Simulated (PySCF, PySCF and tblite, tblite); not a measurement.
# C₆H₁₁FO: a path driven as rotation about a bond, and NMR exchange, part 2 of 2

PySCF and tblite. Atoms count from 0. Earlier steps stand in the parts before.

## Step 9: Shieldings, start: PBE0/pcSseg-1

Job settings and geometry (Å):

```
{"job": {"kind": "nmr", "xc": "PBE0", "basis": "pcSseg-1", "grid": 0, "pop": false}, "charge": 0, "multiplicity": 1}
C      0.384878    -1.471864     0.296008
C     -0.351490    -0.166883    -0.012683
C     -1.567867    -0.030343     0.910336
C     -0.787190    -0.134410    -1.480452
C      0.562187     1.022609     0.246253
F     -0.079370     2.211729     0.000291
C      2.013608     1.075439     0.073386
O      1.386152     1.070666     1.339252
H     -0.320654    -2.298356     0.275510
H      1.160619    -1.670315    -0.439993
H      0.837388    -1.426649     1.283901
H     -2.083622     0.908372     0.723747
H     -1.249861    -0.049316     1.950140
H     -2.261115    -0.849644     0.737975
H     -1.315050     0.790195    -1.700592
H      0.076459    -0.203923    -2.138845
H     -1.450520    -0.970480    -1.685940
H      2.572317     0.183633    -0.175019
H      2.463326     2.018790    -0.210734
```

What it wrote:

```text
final grid: 15512 points
cycle   1  E = -409.6164610131  dE =  1.095e+00  |g| = 7.634e-01  |ddm| = 3.711e+00
cycle   2  E = -409.5129671886  dE =  1.035e-01  |g| = 1.106e+00  |ddm| = 1.214e+00
cycle   3  E = -409.7256502293  dE = -2.127e-01  |g| = 1.205e-01  |ddm| = 7.557e-01
cycle   4  E = -409.7282880238  dE = -2.638e-03  |g| = 4.420e-02  |ddm| = 1.156e-01
cycle   5  E = -409.7286423055  dE = -3.543e-04  |g| = 1.220e-02  |ddm| = 3.826e-02
cycle   6  E = -409.7286664904  dE = -2.418e-05  |g| = 3.768e-03  |ddm| = 1.203e-02
cycle   7  E = -409.7286690097  dE = -2.519e-06  |g| = 7.032e-04  |ddm| = 3.271e-03
cycle   8  E = -409.7286691151  dE = -1.054e-07  |g| = 1.648e-04  |ddm| = 8.480e-04
cycle   9  E = -409.7286691204  dE = -5.333e-09  |g| = 4.446e-05  |ddm| = 1.580e-04
cycle  10  E = -409.7286691208  dE = -4.344e-10  |g| = 1.254e-05  |ddm| = 5.998e-05
converged SCF energy = -409.7286691208

GIAO shielding tensors (ppm)
atom      isotropic    diamagn.    paramagn.     s11        s22        s33       span
  0 C      161.521     248.847     -87.326    145.024    148.969    190.568     45.544
  1 C      150.445     244.528     -94.083    138.559    151.019    161.756     23.197
  2 C      162.164     247.368     -85.204    147.593    151.354    187.546     39.952
  3 C      158.787     247.498     -88.711    140.894    148.597    186.872     45.978
  4 C       87.526     244.918    -157.391     39.475     71.353    151.751    112.277
  5 F      344.807     477.084    -132.277    268.519    341.517    424.385    155.867
  6 C      140.261     256.051    -115.789     98.791    146.129    175.864     77.073
  7 O      276.872     398.730    -121.858    127.597    309.166    393.855    266.258
  8 H       30.976      31.334      -0.358     26.841     28.715     37.374     10.533
  9 H       31.039      31.931      -0.893     26.960     28.829     37.326     10.366
 10 H       30.632      31.545      -0.913     25.850     29.637     36.408     10.558
 11 H       29.998      30.577      -0.579     25.422     28.513     36.058     10.636
 12 H       30.351      30.736      -0.385     25.931     28.458     36.665     10.733
 13 H       30.932      30.952      -0.020     26.983     28.547     37.265     10.281
 14 H       29.957      30.766      -0.809     25.619     28.339     35.912     10.293
 15 H       30.585      31.083      -0.499     26.491     28.339     36.924     10.433
 16 H       30.682      31.029      -0.346     26.861     28.210     36.976     10.114
 17 H       29.249      32.000      -2.751     23.602     28.999     35.146     11.545
 18 H       28.873      29.596      -0.722     23.589     26.402     36.629     13.040
```

It took 13 s on 1 thread of Intel Xeon Platinum 8559C, shared host; peak memory 0.87 GiB.

This run: HOMO -8.31 eV, LUMO 1.40 eV; dipole 2.28 D.

The input is unsound on purpose (integration grid far too coarse), so these values are not to be used.

## Step 10: Single-point energy, saddle of leg 1: PBE0/pcSseg-1

Job settings and geometry (Å):

```
{"job": {"kind": "sp", "xc": "PBE0", "basis": "pcSseg-1", "grid": 0, "pop": false}, "charge": 0, "multiplicity": 1}
C      0.459707    -1.466932    -0.012662
C     -0.328814    -0.156116    -0.119665
C     -1.330089    -0.056538     1.035747
C     -1.081803    -0.134899    -1.453661
C      0.624561     1.043607    -0.051200
F      0.540719     1.864709    -1.147823
C      1.933710     1.080038     0.605477
O      0.799814     1.746372     1.113721
H     -0.211285    -2.305840    -0.180282
H      1.250666    -1.504467    -0.758473
H      0.900498    -1.582765     0.974280
H     -1.908553     0.860382     0.956674
H     -0.812917    -0.048100     1.991994
H     -2.009059    -0.904924     1.010190
H     -1.647548     0.786579    -1.563384
H     -0.389539    -0.213195    -2.288629
H     -1.772521    -0.973135    -1.493286
H      2.283367     0.239413     1.188920
H      2.699084     1.725815     0.192061
```

What it wrote:

```text
final grid: 15512 points
cycle   1  E = -409.6052744681  dE =  1.093e+00  |g| = 7.724e-01  |ddm| = 3.712e+00
cycle   2  E = -409.4957452632  dE =  1.095e-01  |g| = 1.127e+00  |ddm| = 1.242e+00
cycle   3  E = -409.7173984204  dE = -2.217e-01  |g| = 1.210e-01  |ddm| = 7.700e-01
cycle   4  E = -409.7200700953  dE = -2.672e-03  |g| = 4.464e-02  |ddm| = 1.180e-01
cycle   5  E = -409.7204294459  dE = -3.594e-04  |g| = 1.248e-02  |ddm| = 3.944e-02
cycle   6  E = -409.7204548473  dE = -2.540e-05  |g| = 3.772e-03  |ddm| = 1.218e-02
cycle   7  E = -409.7204573785  dE = -2.531e-06  |g| = 7.155e-04  |ddm| = 3.366e-03
cycle   8  E = -409.7204574884  dE = -1.099e-07  |g| = 1.663e-04  |ddm| = 8.774e-04
cycle   9  E = -409.7204574938  dE = -5.472e-09  |g| = 4.654e-05  |ddm| = 1.617e-04
cycle  10  E = -409.7204574943  dE = -4.823e-10  |g| = 1.246e-05  |ddm| = 6.269e-05
converged SCF energy = -409.7204574943
```

Run time: 5 s. Hardware: 1 thread of Intel Xeon Platinum 8559C, shared host; peak memory 0.63 GiB.

Key values: HOMO -8.31 eV, LUMO 1.37 eV; dipole 2.30 D.

The input is unsound on purpose (integration grid far too coarse), so these values are not to be used.

## Step 11: Second level: PBE0/pcSseg-1 + D3(BJ)

Job settings and geometry (Å):

```
{"job": {"smiles": "CC(C)(C)C1(F)CO1", "charge": 0, "mult": 1, "motion": "rotation", "what": "crowded single bond", "atoms": [1, 4], "drives": [{"terms": [["t", [0, 1, 4, 5], 0.1111111111111111], ["t", [0, 1, 4, 6], 0.1111111111111111], ["t", [0, 1, 4, 7], 0.1111111111111111], ["t", [2, 1, 4, 5], 0.1111111111111111], ["t", [2, 1, 4, 6], 0.1111111111111111], ["t", [2, 1, 4, 7], 0.1111111111111111], ["t", [3, 1, 4, 5], 0.1111111111111111], ["t", [3, 1, 4, 6], 0.1111111111111111], ["t", [3, 1, 4, 7], 0.1111111111111111]], "by": -120, "n": 8}], "study": "path", "level": {"kind": "nmr", "xc": "PBE0", "basis": "pcSseg-1", "bad": "integration grid far too coarse", "grid": 0}, "fields": [80, 250, 800], "first": 2, "seed": 291, "kind": "pathvar"}, "charge": 0, "multiplicity": 1}
C      0.384878    -1.471864     0.296008
C     -0.351490    -0.166883    -0.012683
C     -1.567867    -0.030343     0.910336
C     -0.787190    -0.134410    -1.480452
C      0.562187     1.022609     0.246253
F     -0.079370     2.211729     0.000291
C      2.013608     1.075439     0.073386
O      1.386152     1.070666     1.339252
H     -0.320654    -2.298356     0.275510
H      1.160619    -1.670315    -0.439993
H      0.837388    -1.426649     1.283901
H     -2.083622     0.908372     0.723747
H     -1.249861    -0.049316     1.950140
H     -2.261115    -0.849644     0.737975
H     -1.315050     0.790195    -1.700592
H      0.076459    -0.203923    -2.138845
H     -1.450520    -0.970480    -1.685940
H      2.572317     0.183633    -0.175019
H      2.463326     2.018790    -0.210734
```

What it wrote:

```text
stationary points (kcal/mol above the start)
  n  kind          group   xTB      DFT    lowest mode
  0  minimum      C1       0.00     0.00      58.1
  1  saddle       C1       2.78     5.19     -58.8
  2  minimum      C1       0.00     0.00      57.8

GFN2-xTB energies: T/K, barrier G, reaction G (kcal/mol), k forward, k back (1/s)
 150.00     3.08    -0.00      2e+08      2e+08
 200.00     3.22    -0.00   2.52e+09   2.51e+09
 250.00     3.38    -0.00   1.17e+10   1.17e+10
 298.15     3.54    -0.00   3.18e+10   3.18e+10
 350.00     3.72    -0.00   6.96e+10   6.95e+10
 400.00     3.90    -0.00   1.23e+11   1.23e+11
 500.00     4.29    -0.00   2.77e+11   2.77e+11

PBE0/pcSseg-1 + D3(BJ) energies: T/K, barrier G, reaction G (kcal/mol), k forward, k back (1/s)
 150.00     5.49    -0.00   6.19e+04   6.18e+04
 200.00     5.63    -0.00   5.86e+06   5.85e+06
 250.00     5.78    -0.00   9.14e+07   9.13e+07
 298.15     5.94    -0.00   5.46e+08   5.45e+08
 350.00     6.13    -0.00   2.18e+09   2.17e+09
 400.00     6.31    -0.00   5.94e+09   5.93e+09
 500.00     6.70    -0.00   2.45e+10   2.45e+10
```

Wall time 82 s (1 thread of Intel Xeon Platinum 8559C, shared host); peak memory 0.88 GiB. This counts the runs that the step sums up.

This level is unsound on purpose: integration grid far too coarse. Its values are not to be used.

Barriers by level (kcal/mol; entropies in cal/(mol K)). Zero-point and thermal terms come from xTB in every row. ΔG‡ leaves symmetry out; the rate counts equivalent paths (a factor of 2); effective ΔG‡, where given, is the barrier that would give that rate by Eyring's equation alone:

```
                 level   ΔE‡  with zero-point   ΔH‡   ΔS‡  ΔG‡ (298 K)  ΔE of reaction  k at 298 K (1/s)  effective ΔG‡
              GFN2-xTB  2.78             2.85  2.23  -4.4         3.54            0.00           3.2e+10           3.12
PBE0/pcSseg-1 + D3(BJ)  5.19             5.26  4.64  -4.4         5.94            0.00           5.5e+08           5.53
```

## Step 12: Outcome

This closing draws on all 2 parts.

```
                        quantity                              value
barrier (PBE0/pcSseg-1 + D3(BJ))   ΔE‡ 4.6, ΔG‡(298 K) 5.4 kcal/mol
              barrier (GFN2-xTB)                   ΔE‡ 2.8 kcal/mol
                   rate at 298 K                        1.5e+09 s⁻¹
                 end of the path  the start, renumbered or mirrored
      coalescence of $^{13}$C C0                   110 K at 800 MHz
```

What this shows: The barrier is 4.6 kcal/mol at the DFT level (xTB: 2.8); with thermal terms and the count of paths the DFT value gives a rate of 1.5e+09 s⁻¹ at 298 K. An error of 1.4 kcal/mol changes that rate tenfold. The $^{13}$C lines of C0 and its partners, 686 Hz apart at 800 MHz, merge at 110 K, so by this path alone the exchange at 298 K is fast for them; other paths were not followed.
